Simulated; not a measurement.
# BNH6 (SMILES [BH3-][NH3+]) at HF/3-21G

Aim: the electronic atomisation energy of BNH6 at HF/3-21G, from 4 runs. 

Program for the calculation: unnamed code.

51 further runs of the same task are left out: 51 set aside as unsound or not needed.

### Step 1. The system as given

BNH6 has 8 atoms, charge 0, and is taken as a singlet. As SMILES, `[BH3-][NH3+]`. Geometry: relaxed at PBE0-D4/def2-TZVP.

Bond lengths: B1–N2 1.639 Å, B1–H3 1.212 Å, B1–H4 1.212 Å, B1–H5 1.212 Å, N2–H6 1.015 Å, N2–H7 1.015 Å, N2–H8 1.015 Å. Some angles: B1–N2–H6 110.9°, B1–N2–H7 110.9°, B1–N2–H8 110.9°, N2–B1–H3 105.3°, N2–B1–H4 105.3°, N2–B1–H5 105.3°, H6–N2–H7 108.0°, H6–N2–H8 108.0°, H7–N2–H8 108.0°, H3–B1–H4 113.3°.

### Step 2. A single-point energy at HF/3-21G

File molecule.yaml:

```yaml
crystal:
  periodic: [false, false, false]
  atoms:
    - symbol: B
      position_ang: [-0.191300, 0.250800, -0.775400]
    - symbol: N
      position_ang: [0.206500, -0.255100, 0.731700]
    - symbol: H
      position_ang: [-0.078200, -0.728400, -1.481000]
    - symbol: H
      position_ang: [-1.332600, 0.649700, -0.687200]
    - symbol: H
      position_ang: [0.604400, 1.126600, -1.038400]
    - symbol: H
      position_ang: [0.140800, 0.507000, 1.398700]
    - symbol: H
      position_ang: [1.156600, -0.611300, 0.755300]
    - symbol: H
      position_ang: [-0.414000, -0.996500, 1.040500]
basis:
  gaussian: {orbitals: 3-21G.json}
magnetization: {spin_polarized: false}
hamiltonian: {xc: hf}
accuracy: high
output: {orbitals: {seedname: orbitals}}
```

The basis set 3-21G is read from a file made from the Basis Set Exchange's data (not shown).

The run is started by

```
$ dft run molecule.yaml --threads 1 --pin off --max-ram 3480MiB --events-out events.jsonl --progress --plain --runs-dir runs
```

The program printed:

```text
Warning: RAYON_NUM_THREADS=1 ignored (pool sized by the plan → 1); use --threads N
Functional definition: HF
  name "HF"
  exchange = exact_x
  correlation = 0
710 factors; integrals over basis functions are off by at most 3.0e-9 eV
mean field evaluation 1: about -2234.6938 eV, gradient 1.9e1 eV
mean field evaluation 2: about -2234.6821 eV, gradient 1.9e1 eV
mean field evaluation 4: about -2235.8130 eV, gradient 1.5e0 eV
mean field evaluation 8: about -2235.8190 eV, gradient 2.8e-5 eV
mean field -2235.81900771 eV, -82.1648330407 hartree, gradient 8.8e-9 eV, S^2 0.000000; 0 other end points of the search recorded, 0 dependent functions left out
reference -2235.81900771 eV, -82.1648330407 hartree; 9, 9 occupied and 21, 21 virtual orbitals, 710 factors
Total energy: -2235.81900771 eV, -82.1648330407 hartree
```

Wall time 0.14 s (1 thread of Arm Neoverse V2, shared host).

### Step 3. The B atom, same level

File input.yaml:

```yaml
crystal:
  periodic: [false, false, false]
  atoms:
    - symbol: B
      position_ang: [0.000000, 0.000000, 0.000000]
basis:
  gaussian:
    orbitals: 3-21G.json
magnetization:
  spin_polarized: true
  initial_magnetization: 1
accuracy: high
hamiltonian:
  xc: hf
```

The basis set 3-21G is read from a file made from the Basis Set Exchange's data (not shown).

The run is started by

```
$ dft run input.yaml --threads 1 --pin off --max-ram 3480MiB --events-out events.jsonl --progress --plain --runs-dir runs
```

The program printed:

```text
Warning: RAYON_NUM_THREADS=1 ignored (pool sized by the plan → 1); use --threads N
Functional definition: HF
  name "HF"
  exchange = exact_x
  correlation = 0
42 factors; integrals over basis functions are off by at most 2.1e-9 eV
mean field evaluation 1: about -663.4978 eV, gradient 3.5e0 eV
mean field evaluation 2: about -663.4979 eV, gradient 3.5e0 eV
mean field evaluation 4: about -663.6787 eV, gradient 2.3e-1 eV
mean field evaluation 8: about -663.6792 eV, gradient 1.1e-4 eV
mean field evaluation 16: about -663.4788 eV, gradient 1.4e0 eV
mean field evaluation 32: about -663.6792 eV, gradient 7.4e-3 eV
mean field -663.67922630 eV, -24.3897617087 hartree, gradient 3.1e-9 eV, S^2 0.750312; 1 other end points of the search recorded, 0 dependent functions left out
reference -663.67922630 eV, -24.3897617087 hartree; 3, 2 occupied and 6, 7 virtual orbitals, 42 factors
Total energy: -663.67922630 eV, -24.3897617087 hartree
```

Run time: 0.04 s. Hardware: 1 thread of Arm Neoverse V2, shared host.

### Step 4. The H atom at the same level

File molecule.yaml:

```yaml
crystal:
  periodic: [false, false, false]
  atoms:
    - {symbol: H, position_ang: [0.000000, 0.000000, 0.000000]}
basis:
  gaussian:
    orbitals: 3-21G.json
total_charge: 0
magnetization:
  spin_polarized: true
  initial_magnetization: 1
hamiltonian:
  xc: hf
accuracy: high
```

The basis set 3-21G is read from a file made from the Basis Set Exchange's data (not shown).

The run is started by

```
$ dft run molecule.yaml --threads 1 --pin off --max-ram 3480MiB --events-out events.jsonl --progress --plain --runs-dir runs
```

The program printed:

```text
Warning: RAYON_NUM_THREADS=1 ignored (pool sized by the plan → 1); use --threads N
Functional definition: HF
  name "HF"
  exchange = exact_x
  correlation = 0
3 factors; integrals over basis functions are off by at most 1.3e-8 eV
mean field evaluation 1: about -13.4868 eV, gradient 1.3e0 eV
mean field evaluation 2: about -13.4868 eV, gradient 1.3e0 eV
mean field evaluation 4: about -13.5023 eV, gradient 2.1e-5 eV
mean field evaluation 8: about -13.5023 eV, gradient 1.0e-12 eV
mean field -13.50225274 eV, -0.4961986360 hartree, gradient 4.5e-8 eV, S^2 0.750000; 0 other end points of the search recorded, 0 dependent functions left out
reference -13.50225274 eV, -0.4961986360 hartree; 1, 0 occupied and 1, 2 virtual orbitals, 3 factors
Total energy: -13.50225274 eV, -0.4961986360 hartree
```

It took 0.02 s on 1 thread of Arm Neoverse V2, shared host.

### Step 5. The N atom

File in.yaml:

```yaml
basis:
  gaussian: {orbitals: 3-21G.json}
crystal:
  periodic: [false, false, false]
  atoms:
    - {symbol: N, position_ang: [0.000000, 0.000000, 0.000000]}
magnetization: {spin_polarized: true, initial_magnetization: 3}
hamiltonian: {xc: hf}
accuracy: high
```

The basis set 3-21G is read from a file made from the Basis Set Exchange's data (not shown).

Run the same way, it converges to -54.10539 Eh (log not shown).

### Step 6. Summary of results

Level: HF/3-21G.

| quantity | value |
| --- | --- |
| molecule: total energy | -82.16483 Eh |
| molecule: HOMO energy | -10.95 eV |
| molecule: LUMO energy | 5.55 eV |
| molecule: HOMO–LUMO gap | 16.50 eV |
| B atom: total energy | -24.38976 Eh |
| B atom: ⟨S²⟩ | 0.750 |
| H atom: total energy | -0.49620 Eh |
| H atom: ⟨S²⟩ | 0.750 |
| N atom: total energy | -54.10539 Eh |
| N atom: ⟨S²⟩ | 3.752 |
| electronic atomisation energy | 18.844 eV |

In words: Taking the molecule apart into free atoms costs 18.84 eV (435 kcal/mol), before zero-point energy and without spin-orbit coupling. Hartree–Fock lacks the correlation of the bonding pairs, which as a rule makes this value much too low; in minimal bases other errors can mask that. The basis has no polarisation functions, which makes bonds too weak.
